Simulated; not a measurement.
# TbSbO3: from a guess to a relaxed structure, part 2 of 2

Where does this trial cell of TbSbO3 go when cell and atoms are let free?

DFT PBE, scalar-relativistic, plane waves, PAW; 4f electrons in the core of a trivalent norm-conserving potential.

### 4 Relaxation on the finer mesh

The end of the coarse run is made exact in the group found at a tolerance of 0.06 Å and reduced to its primitive cell.

input.yaml reads:

```yaml
crystal:
  lattice:
    - [4.2632351024, 0.0, 0.0]
    - [0.0, 4.2632351024, 0.0]
    - [0.0, 0.0, 4.2632351024]
  atoms:
    - { symbol: Tb, position: [0.5, 0.5, 0.5] }
    - { symbol: Sb, position: [0.0, 0.0, 0.0] }
    - { symbol: O, position: [0.5, 0.0, 0.0] }
    - { symbol: O, position: [0.0, 0.5, 0.0] }
    - { symbol: O, position: [0.0, 0.0, 0.5] }
basis:
  ecutwfc: 690
kpoints:
  mp_grid: { grid: [10, 10, 10] }
hamiltonian:
  xc: pbe
  pseudopotentials:
    kind: paw
    paw: { Tb: "pseudopotentials/pbe/nc/lanthanide_3plus/Tb.nc.paw" }
scf:
  occupations: { method: gaussian, width: 0.1 }
output:
  forces: true
  stress: true
  eigenvalues: true
relax:
  adjacent_minimum: "off"
  f_tol: 0.01
  max_steps: 80
  cell: { stress_tol: 0.05 }
```

On the command line:

```bash
> dft run input.yaml --threads 1 --pin off --max-ram 2560MiB --backend cpu --events-out ev --progress --plain --runs-dir out
```

Standard output:

```text
Warning: RAYON_NUM_THREADS=1 ignored (pool sized by the plan → 1); use --threads N
Tb: read from a norm-conserving record beside PAW files; such a site has no one-centre terms, and under a hybrid no exact exchange with its core (scaled_semilocal), whatever hamiltonian.pseudopotentials.frozen_core_exchange says
Engine: dft, x86_64-unknown-linux-gnu
Pseudopotentials: kind: paw
Pseudopotential: Tb, nc, valence charge 11, recommended cutoff 680.284656 eV (normal), <dir>
Pseudopotential: Sb, paw, valence charge 15, recommended cutoff 420 eV (normal), Sb.paw
Pseudopotential: O, paw, valence charge 6, recommended cutoff 420 eV (normal), O.paw
Functional definition: PBE
  parameter kappa = 0.804
  parameter beta = 0.06672455060314922
  exchange = pbe_x(kappa = kappa, mu = beta*pi^2/3)
  correlation = pbe_c(beta = beta)
Crystal: 5 atoms, lattice volume = 77.485 Å³
Basis set: ecut = 690 eV, 3191 PW (Γ), exchange–correlation on 80×80×80 points (8 copies of the dense FFT grid, shifted against one another)
Bands: 27, of which v1, the nominal top of the filled ones, is band 22 counted from 1 (21 counted from 0)
Symmetry: 48 space group operations
Space group: Pm-3m (ITA 221), of the structure as read, at distance tolerance 4.3e-5 Å
k-points: 56 of 1000
Non-local potential: Tb, projectors of the file, l = 0: 2, l = 1: 2, l = 2: 2, l = 3: 1
Non-local potential: Sb, projectors of the file, l = 0: 2, l = 1: 2, l = 2: 2, l = 3: 2
Non-local potential: O, projectors of the file, l = 0: 2, l = 1: 2, l = 2: 1
PAW form: soft (Blöchl's): semilocal exchange-correlation on the pseudo side does not see the compensation charge
PAW one-centre angular grid: Sb, 590 points (default); XC on 64 Gauss nodes
PAW one-centre angular grid: O, 110 points (default); XC on 64 Gauss nodes
Initial density: superposition of atomic densities (chi_scale 0.1, normalization cell, long waves kept (reshape's long-wave potential 0.04 eV rms))
Initial wavefunctions: pseudopotential atomic-orbital guess
Functional: x = pbe(κ = 0.804, μ = 0.2195149727645171), c = pbe(β = 0.06672455060314922)
SCF iter   1: F=—  HF=-9351.076830 eV  |F-HF|=—  |Δ(HF+E_count)|=         —  Δρ=9.40e-2  dr2=1.25e1  ethr=3.10e-3  ⟨swp⟩=6.2  Hψ=7309  notcnv=0
preconditioner: auto → Resta (q_TF=auto, 2.483 Å⁻¹)  ε∞=3.6  [insulator: Δε(μ)=0.137 eV  Ē_g=14.836 eV  σ=0.100 eV  W_gap=0.54  n_scr=18 (ndim 8)  ℏωp=23.9 eV  f_vac=0.000  D(μ)=0.12/eV (n_scr^D=0)  ε∞_Penn≈3.6]
SCF iter   2: F=—  HF=-9347.664309 eV  |F-HF|=—  |Δ(HF+E_count)|=    3.41e0  Δρ=4.80e-2  dr2=1.77e0  ethr=3.10e-3  ⟨swp⟩=3.1  Hψ=3937  notcnv=0  defer=52
preconditioner: auto → Kerker (q_TF=auto, 2.483 Å⁻¹)  [metal: Δε(μ)=0.064 eV  Ē_g=10.487 eV  σ=0.100 eV  W_gap=0.34  n_scr=18 (ndim 8)  ℏωp=21.5 eV  f_vac=0.000  D(μ)=0.80/eV (n_scr^D=0)]
SCF iter   3: F=—  HF=-9347.291471 eV  |F-HF|=—  |Δ(HF+E_count)|=   3.73e-1  Δρ=1.94e-2  dr2=8.13e-1  ethr=3.10e-3  ⟨swp⟩=2.6  Hψ=2372  notcnv=0  defer=51
SCF iter   4: F=—  HF=-9347.141446 eV  |F-HF|=—  |Δ(HF+E_count)|=   1.50e-1  Δρ=1.14e-2  dr2=1.91e-1  ethr=1.85e-3  ⟨swp⟩=4.0  Hψ=3081  notcnv=0  defer=41
SCF iter   5: F=—  HF=-9347.099139 eV  |F-HF|=—  |Δ(HF+E_count)|=   4.23e-2  Δρ=2.49e-3  dr2=3.88e-3  ethr=4.34e-4  ⟨swp⟩=2.9  Hψ=2336  notcnv=0  defer=40
SCF iter   6: F=—  HF=-9347.099812 eV  |F-HF|=—  |Δ(HF+E_count)|=   6.72e-4  Δρ=9.64e-4  dr2=1.14e-3  ethr=8.82e-6  ⟨swp⟩=2.9  Hψ=2474  notcnv=0  defer=40
SCF iter   7: F=—  HF=-9347.099772 eV  |F-HF|=—  |Δ(HF+E_count)|=   3.93e-5  Δρ=3.12e-4  dr2=1.70e-4  ethr=2.60e-6  ⟨swp⟩=2.3  Hψ=2184  notcnv=0  defer=40
SCF iter   8: F=—  HF=-9347.099748 eV  |F-HF|=—  |Δ(HF+E_count)|=   2.46e-5  Δρ=9.86e-5  dr2=1.82e-5  ethr=3.86e-7  ⟨swp⟩=1.9  Hψ=1639  notcnv=0  defer=40
SCF iter   9: F=—  HF=-9347.099681 eV  |F-HF|=—  |Δ(HF+E_count)|=   6.72e-5  Δρ=2.36e-5  dr2=5.32e-7  ethr=4.15e-8  ⟨swp⟩=1.9  Hψ=1771  notcnv=0  defer=40
SCF iter  10: F=-9347.099681 eV  HF=-9347.099681 eV  |F-HF|=1.84e-8  |Δ(HF+E_count)|=   2.84e-8  Δρ=5.04e-6  dr2=3.43e-8  ethr=2.27e-10  ⟨swp⟩=11.4  Hψ=8526  notcnv=0
SCF 1 converged in 10 iterations: F = -9347.099681 eV  dr2 = 3.43e-8
relax step   1: F+E_penalty+E_count = -9347.09968057 eV  Δ(F+E_penalty+E_count) = +0.000e0 eV  max|allowed force component| = 2.330e-29 eV/Å  Δτ_max = 0.0000 Å  P = -1.001 GPa  Ω = 77.485 Å³  (10 SCF iters, dr2 threshold 1.00e-7 eV, accepted)
Crystal: 5 atoms, lattice volume = 76.663 Å³
Basis set: ecut = 690 eV, 3119 PW (Γ), exchange–correlation on 80×80×80 points (8 copies of the dense FFT grid, shifted against one another)
Initial density: handed on by an earlier stage of this run
Initial wavefunctions: those handed on with the density
iter 1 solved again at ethr=1.29e-6 eV; its pass at ethr=3.10e-3 eV (dr2=5.69e-4 eV) is discarded
SCF iter   1: F=—  HF=-9347.102048 eV  |F-HF|=—  |Δ(HF+E_count)|=         —  Δρ=8.71e-4  dr2=5.10e-4  ethr=1.29e-6  ⟨swp⟩=2.7  Hψ=8294  notcnv=0
preconditioner: auto → Kerker (q_TF=auto, 2.487 Å⁻¹)  [metal: Δε(μ)=0.052 eV  Ē_g=10.073 eV  σ=0.100 eV  W_gap=0.28  n_scr=18 (ndim 8)  ℏωp=21.6 eV  f_vac=0.000  D(μ)=2.29/eV (n_scr^D=18)]
SCF iter   2: F=—  HF=-9347.101949 eV  |F-HF|=—  |Δ(HF+E_count)|=   9.94e-5  Δρ=3.71e-4  dr2=1.69e-4  ethr=1.16e-6  ⟨swp⟩=2.2  Hψ=2059  notcnv=0
SCF iter   3: F=—  HF=-9347.101866 eV  |F-HF|=—  |Δ(HF+E_count)|=   8.26e-5  Δρ=2.11e-4  dr2=4.49e-5  ethr=3.84e-7  ⟨swp⟩=1.4  Hψ=1581  notcnv=0
SCF iter   4: F=—  HF=-9347.101861 eV  |F-HF|=—  |Δ(HF+E_count)|=   4.76e-6  Δρ=4.99e-5  dr2=1.37e-6  ethr=1.02e-7  ⟨swp⟩=2.6  Hψ=2769  notcnv=0
SCF iter   5: F=-9347.101862 eV  HF=-9347.101862 eV  |F-HF|=1.69e-8  |Δ(HF+E_count)|=   6.59e-7  Δρ=8.86e-6  dr2=4.46e-8  ethr=1.14e-9  ⟨swp⟩=6.6  Hψ=6881  notcnv=0
SCF 2 converged in 5 iterations: F = -9347.101862 eV  dr2 = 4.46e-8
relax step   2: F+E_penalty+E_count = -9347.10186208 eV  Δ(F+E_penalty+E_count) = -2.182e-3 eV  max|allowed force component| = 3.846e-30 eV/Å  Δτ_max = 0.0000 Å  P = +0.172 GPa  Ω = 76.663 Å³  energy of the carried Pulay correction = +2.505e-5 eV  (5 SCF iters, dr2 threshold 5.00e-7 eV, accepted)
Crystal: 5 atoms, lattice volume = 76.783 Å³
iter 1 solved again at ethr=2.48e-8 eV; its pass at ethr=3.10e-3 eV (dr2=1.09e-5 eV) is discarded
SCF iter   1: F=—  HF=-9347.101985 eV  |F-HF|=—  |Δ(HF+E_count)|=         —  Δρ=1.22e-4  dr2=1.01e-5  ethr=2.48e-8  ⟨swp⟩=2.7  Hψ=8247  notcnv=0
preconditioner: auto → Kerker (q_TF=auto, 2.487 Å⁻¹)  [metal: Δε(μ)=0.044 eV  Ē_g=10.064 eV  σ=0.100 eV  W_gap=0.24  n_scr=18 (ndim 8)  ℏωp=21.6 eV  f_vac=0.000  D(μ)=2.31/eV (n_scr^D=18)]
SCF iter   2: F=—  HF=-9347.101922 eV  |F-HF|=—  |Δ(HF+E_count)|=   6.35e-5  Δρ=5.14e-5  dr2=3.29e-6  ethr=2.29e-8  ⟨swp⟩=2.1  Hψ=2060  notcnv=0
SCF iter   3: F=—  HF=-9347.101921 eV  |F-HF|=—  |Δ(HF+E_count)|=   4.10e-7  Δρ=2.94e-5  dr2=8.71e-7  ethr=7.47e-9  ⟨swp⟩=1.4  Hψ=1614  notcnv=0
SCF iter   4: F=-9347.101921 eV  HF=-9347.101921 eV  |F-HF|=1.08e-8  |Δ(HF+E_count)|=   9.85e-8  Δρ=6.82e-6  dr2=2.56e-8  ethr=1.68e-10  ⟨swp⟩=4.2  Hψ=7065  notcnv=0
SCF 3 converged in 4 iterations: F = -9347.101921 eV  dr2 = 2.56e-8
relax step   3: F+E_penalty+E_count = -9347.10192119 eV  Δ(F+E_penalty+E_count) = -5.911e-5 eV  max|allowed force component| = 1.683e-30 eV/Å  Δτ_max = 0.0000 Å  P = -0.003 GPa  Ω = 76.783 Å³  energy of the carried Pulay correction = +2.140e-5 eV  (4 SCF iters, dr2 threshold 7.38e-8 eV, accepted)
Initial wavefunctions: pseudopotential atomic-orbital guess (no wavefunctions were taken with the density)
iter 1 solved again at ethr=9.15e-8 eV; its pass at ethr=3.10e-3 eV (dr2=4.03e-5 eV) is discarded
SCF iter   1: F=—  HF=-9347.101963 eV  |F-HF|=—  |Δ(HF+E_count)|=         —  Δρ=7.64e-6  dr2=2.61e-8  ethr=9.15e-8  ⟨swp⟩=5.2  Hψ=11895  notcnv=0
preconditioner: auto → Kerker (q_TF=auto, 2.487 Å⁻¹)  [metal: Δε(μ)=0.044 eV  Ē_g=10.063 eV  σ=0.100 eV  W_gap=0.24  n_scr=18 (ndim 8)  ℏωp=21.6 eV  f_vac=0.000  D(μ)=2.31/eV (n_scr^D=18)]
SCF iter   2: F=—  HF=-9347.101901 eV  |F-HF|=—  |Δ(HF+E_count)|=   6.14e-5  Δρ=4.95e-6  dr2=1.28e-8  ethr=5.92e-11  ⟨swp⟩=3.7  Hψ=3731  notcnv=0
SCF iter   3: F=—  HF=-9347.101901 eV  |F-HF|=—  |Δ(HF+E_count)|=   8.69e-9  Δρ=3.00e-6  dr2=5.46e-9  ethr=2.91e-11  ⟨swp⟩=2.3  Hψ=2215  notcnv=0
SCF iter   4: F=—  HF=-9347.101901 eV  |F-HF|=—  |Δ(HF+E_count)|=  8.77e-10  Δρ=8.97e-7  dr2=3.10e-10  ethr=1.24e-11  ⟨swp⟩=2.3  Hψ=2054  notcnv=0
SCF iter   5: F=-9347.101901 eV  HF=-9347.101901 eV  |F-HF|=5.46e-12  |Δ(HF+E_count)|=  3.46e-11  Δρ=1.66e-7  dr2=2.20e-11  ethr=1.00e-12  ⟨swp⟩=4.7  Hψ=7165  notcnv=0
SCF 4 converged in 5 iterations: F = -9347.101901 eV  dr2 = 2.20e-11
relax step   4: F+E_penalty+E_count = -9347.10190120 eV  Δ(F+E_penalty+E_count) = +1.999e-5 eV  max|allowed force component| = 4.003e-30 eV/Å  Δτ_max = 0.0000 Å  P = -0.004 GPa  Ω = 76.783 Å³  stress off target by 3.57e-3 GPa  SCF on the basis re-selected at this cell (its energy is not comparable with the rows above)  (5 SCF iters)
basis re-selected at this cell: Δ(F+E_penalty+E_count) = +1.999e-5 eV, ΔP = -0.001 GPa vs the last step (what re-selecting the basis moved, of the pressure what is left beyond the Pulay correction that the steps carried, after the strain that the cell walked since its last selection, with what the two solves' SCF thresholds leave and, on support functions, any second-order correction that the steps lacked; it is no measure of the basis error at this ecutwfc). This SCF's stress stands 3.57e-3 GPa from its target on what of the cell is left free (relax.cell.stress_tol is 5.00e-2 GPa) and its largest allowed force component is 4.00e-30 eV/Å (relax.f_tol is 1.00e-2 eV/Å): within both
SCF converged after 5 iterations
Free energy (F): -9347.101901 eV
Harris-Foulkes:  -9347.101901 eV  (|F-HF|=5.46e-12)
Internal energy: -9347.090343 eV  (E = F + TS)
E sigma→0 (E₀):  -9347.096122 eV
Entropy (-TS):   -0.011558 eV (-2.312 meV/atom)
Fermi energy:    12.302626 eV
--- Per-component energies (eV) ---
  E_band       = -246.245573
  E_kinetic    = 1007.734760
  E_local      = -3123.868915  (includes V_loc(G=0)·N_el)
  E_nonlocal   = 539.745436
  E_hartree    = 1253.791411
  E_xc         = -653.344465
  E_vxc        = -576.267850  (∫ρ·V_xc dr)
  E_paw        = -5049.179680  (= ΣΔE_a)
  E_vpaw       = -601.172701  (= ΣTr[D̂ρ^β])
  E_aug_tail   = 0.000797  (compensation charges beyond the density's cutoff)
  E_ewald      = -3321.969688
  E_smearing   = -0.011558  (= −TS)
  E_closure    = 0.000000  (closes the sum)
  Σ components = -9347.101901   (vs F -9347.101901, Δ=0.00e0)
--- Forces (eV/Å), atoms counted from 1 ---
  atom   1  Tb    -0.00000000    -0.00000000     0.00000000
  atom   2  Sb     0.00000000    -0.00000000     0.00000000
  atom   3  O     -0.00000000     0.00000000     0.00000000
  atom   4  O      0.00000000    -0.00000000    -0.00000000
  atom   5  O      0.00000000    -0.00000000     0.00000000
  max |Σ_I F_I| component: 7.56e-30 eV/Å
--- Stress (GPa, compression-positive) ---
       -0.003565       0.000000       0.000000
        0.000000      -0.003565       0.000000
       -0.000000       0.000000      -0.003565
  P = ⅓ Tr σ = -0.0036 GPa (-0.036 kbar)
--- Band table (eV; the first three rows and the last of 56) ---
  k-point 0: bands = ["-36.7982", "-18.1028", "-18.1028", "-17.9760", "-17.9760", "-17.9760", "-13.3065", "-13.3065", "-13.3065", "-8.8979", "-6.7654", "-6.7654", "3.8463", "3.8463", "3.8463", "6.5558", "7.7934", "7.7934", "7.7934", "7.8904", "7.8904", "7.8904", "11.6162", "11.6162", "11.8568", "13.0158", "13.0158"]
  k-point 1: bands = ["-36.7980", "-18.1028", "-18.0987", "-17.9764", "-17.9764", "-17.9760", "-13.3157", "-13.3057", "-13.3057", "-8.8567", "-6.8243", "-6.7632", "3.6949", "3.8615", "3.8615", "6.5539", "7.6985", "7.7470", "7.7470", "7.8637", "7.8637", "8.1386", "11.7230", "11.7694", "12.0706", "13.0330", "13.1332"]
  k-point 2: bands = ["-36.7976", "-18.1027", "-18.0880", "-17.9773", "-17.9773", "-17.9760", "-13.3395", "-13.3038", "-13.3038", "-8.7374", "-6.9901", "-6.7576", "3.3883", "3.9018", "3.9018", "6.4176", "7.4758", "7.6355", "7.6355", "7.7908", "7.7908", "8.8982", "12.0085", "12.1498", "12.6640", "13.0788", "13.4396"]
  k-point 55: bands = ["-36.7935", "-18.0364", "-18.0364", "-17.9836", "-17.9836", "-17.9836", "-13.3500", "-13.3500", "-13.3500", "-7.5982", "-7.5982", "-7.5982", "-0.7991", "6.0641", "6.0641", "6.0641", "7.5941", "7.5941", "8.6936", "8.6936", "8.6936", "11.9337", "11.9337", "11.9337", "14.1006", "14.1006", "14.5049"]
--- Relaxed structure (3 steps of the walk, 3 accepted, 1 SCFs on fresh bases) ---
  F+E_penalty+E_count = -9347.10190120 eV   max|allowed force component| = 4.003e-30 eV/Å   (the final SCF, on the basis selected at the relaxed cell)
  cell:  # Å, volume = 76.7827 Å³
    - [4.250315098201549, 1.8858064038791684e-34, -4.81482486096809e-35]
    - [1.2438297557500897e-34, 4.250315098201549, 1.6049416203226965e-35]
    - [-4.81482486096809e-35, 1.6049416203226965e-35, 4.250315098201549]
  atoms:
    - { symbol: Tb, position: [0.5, 0.5, 0.5] }
    - { symbol: Sb, position: [-1.2470269618312108e-36, 2.764635245564093e-37, 2.352881060060994e-37] }
    - { symbol: O, position: [0.5, 8.646837895727276e-37, -6.848959569611251e-49] }
    - { symbol: O, position: [-1.2470269618328905e-36, 0.5, 1.1764405300399153e-37] }
    - { symbol: O, position: [-1.8823048480795843e-37, 7.764507498220033e-37, 0.5] }
```

It took 2.3 min on 1 thread of AMD EPYC (Zen 3), shared host; peak memory 0.52 GiB.

Relaxation path:

| step | energy from step 1 (eV/cell) | largest force component (eV/Å) | pressure (GPa) | volume (Å³) |
| --- | --- | --- | --- | --- |
| 1 | 0.0000 | 0.0000 | -1.00 | 77.49 |
| 2 | -0.0022 | 0.0000 | 0.17 | 76.66 |
| 3 | -0.0022 | 0.0000 | 0.00 | 76.78 |
| 4 | -0.0022 | 0.0000 | 0.00 | 76.78 |

Step 1 is the start. Step 4 repeats the geometry before it on a plane-wave basis chosen anew for that cell, so its energy need not be comparable with the rows above.

|  | before | after | change |
| --- | --- | --- | --- |
| a (Å) | 4.263 | 4.250 | -0.3 % |
| b (Å) | 4.263 | 4.250 | -0.3 % |
| c (Å) | 4.263 | 4.250 | -0.3 % |
| volume (Å³/atom) | 15.50 | 15.36 | -0.9 % |
| shortest distance (Å) | 2.132 | 2.125 | -0.3 % |
| space group (0.01 Å) | Pm-3m | Pm-3m | same |

Forces and stress were held to the start's 48 operations: a distortion of lower symmetry was not tested.

### 5 Changing settings: mp_grid.grid [3, 3, 3], occupations.method fermi_dirac, occupations.width 0.15, ecutwfc left out

input.yaml reads:

```yaml
crystal:
  lattice:
    - [4.2503150982, 0.0, 0.0]
    - [0.0, 4.2503150982, 0.0]
    - [0.0, 0.0, 4.2503150982]
  atoms:
    - { symbol: Tb, position: [0.5, 0.5, 0.5] }
    - { symbol: Sb, position: [0.0, 0.0, 0.0] }
    - { symbol: O, position: [0.5, 0.0, 0.0] }
    - { symbol: O, position: [0.0, 0.5, 0.0] }
    - { symbol: O, position: [0.0, 0.0, 0.5] }
kpoints:
  mp_grid: { grid: [3, 3, 3] }
hamiltonian:
  xc: pbe
  pseudopotentials:
    kind: paw
    paw: { Tb: "pseudopotentials/pbe/nc/lanthanide_3plus/Tb.nc.paw" }
scf:
  occupations: { method: fermi_dirac, width: 0.15 }
output:
  forces: true
  eigenvalues: true
  stress: true
```

On the command line:

```bash
> dft run input.yaml --threads 1 --pin off --max-ram 2560MiB --backend cpu --events-out ev --progress --plain --runs-dir out
```

Standard output (excerpt; [...] marks lines left out):

```text
Warning: RAYON_NUM_THREADS=1 ignored (pool sized by the plan → 1); use --threads N
Tb: read from a norm-conserving record beside PAW files; such a site has no one-centre terms, and under a hybrid no exact exchange with its core (scaled_semilocal), whatever hamiltonian.pseudopotentials.frozen_core_exchange says
band count auto-derived: 28, from the close of a first SCF at 27 (N_el = 44.0; filled up to band 22; 27 by the electrons, moments and atoms)
[...]
[... 5 set-up lines as earlier in the session ...]
[...]
Crystal: 5 atoms, lattice volume = 76.783 Å³
[...]
  atom   3  O      0.00000000    -0.00000000     0.00000000
  atom   4  O      0.00000000     0.00000000    -0.00000000
  atom   5  O      0.00000000     0.00000000    -0.00000000
[...]
--- Band table (eV) ---
[... band rows left out ...]
[...]
SCF iter   6: F=-9347.176704 eV  HF=-9347.176704 eV  |F-HF|=1.82e-12  |Δ(HF+E_count)|=    0.00e0  Δρ=1.51e-8  dr2=1.28e-13  ethr=1.00e-12  ⟨swp⟩=3.0  Hψ=370  notcnv=0
[...]
SCF converged after 16 iterations (10 of them on 27 bands)
Free energy (F): -9347.176704 eV
[...]
E sigma→0 (E₀):  -9347.105666 eV
Entropy (-TS):   -0.142075 eV (-28.415 meV/atom)
Fermi energy:    12.049823 eV
[...]
--- Forces (eV/Å), atoms counted from 1 ---
  atom   1  Tb     0.00000000    -0.00000000    -0.00000000
  atom   2  Sb    -0.00000000     0.00000000     0.00000000
  atom   3  O      0.00000000    -0.00000000     0.00000000
[...]
--- Stress (GPa, compression-positive) ---
        1.525381       0.000000       0.000000
        0.000000       1.525381       0.000000
        0.000000       0.000000       1.525381
  P = ⅓ Tr σ = 1.5254 GPa (15.254 kbar)
--- Band table (eV) ---
[...]
```

It took 10 s on 1 thread of AMD EPYC (Zen 3), shared host; peak memory 0.35 GiB.

```tsv
run	ending	energy change	pressure (GPa)	gap (eV)	force (eV/Å)	cycles	time
step 4	converged	0	0.0	0.00	0.00	-	2.3 min
variant	converged	-1.9 meV/atom (σ→0)	1.5	0.00	0.00	16	10 s
```

Changing the k-point mesh, smearing and cutoff moves the energy by -1.9 meV/atom (σ→0 values), and the pressure goes from 0.0 to 1.5 GPa. More than one kind of setting changed, and this run alone doesn't tell their shares apart.

### 6 Outcome

This closing draws on all 2 parts. Changes of volume or cell count from the first structure of part 1.

| quantity | value |
| --- | --- |
| symmetry at the end (tolerance 0.05 Å) | space group Pm-3m (No. 221) |
| conventional cell | a = 4.250 Å, b = 4.250 Å, c = 4.250 Å, α = 90.00°, β = 90.00°, γ = 90.00° |
| volume | 15.36 Å³/atom |
| energy over the elements (uncorrected; H, N, O, F and Cl as molecules) | -1.45 eV/atom |
| gap on the mesh | none (metal) |

**Reading.** The space group Pm-3m (No. 221) is kept, and the volume per atom shrinks by 21.8 % from the first guess. A negative formation energy is needed for stability but isn't enough; other structures and compounds were not set against it here. No finished test with a distortion of lower symmetry is shown, so the end may be a saddle point. Spin-orbit coupling is left out for Sb, Tb. The lanthanide's 4f electrons sit in the core of its potential, so it is trivalent by construction and shows no f bands or moments.

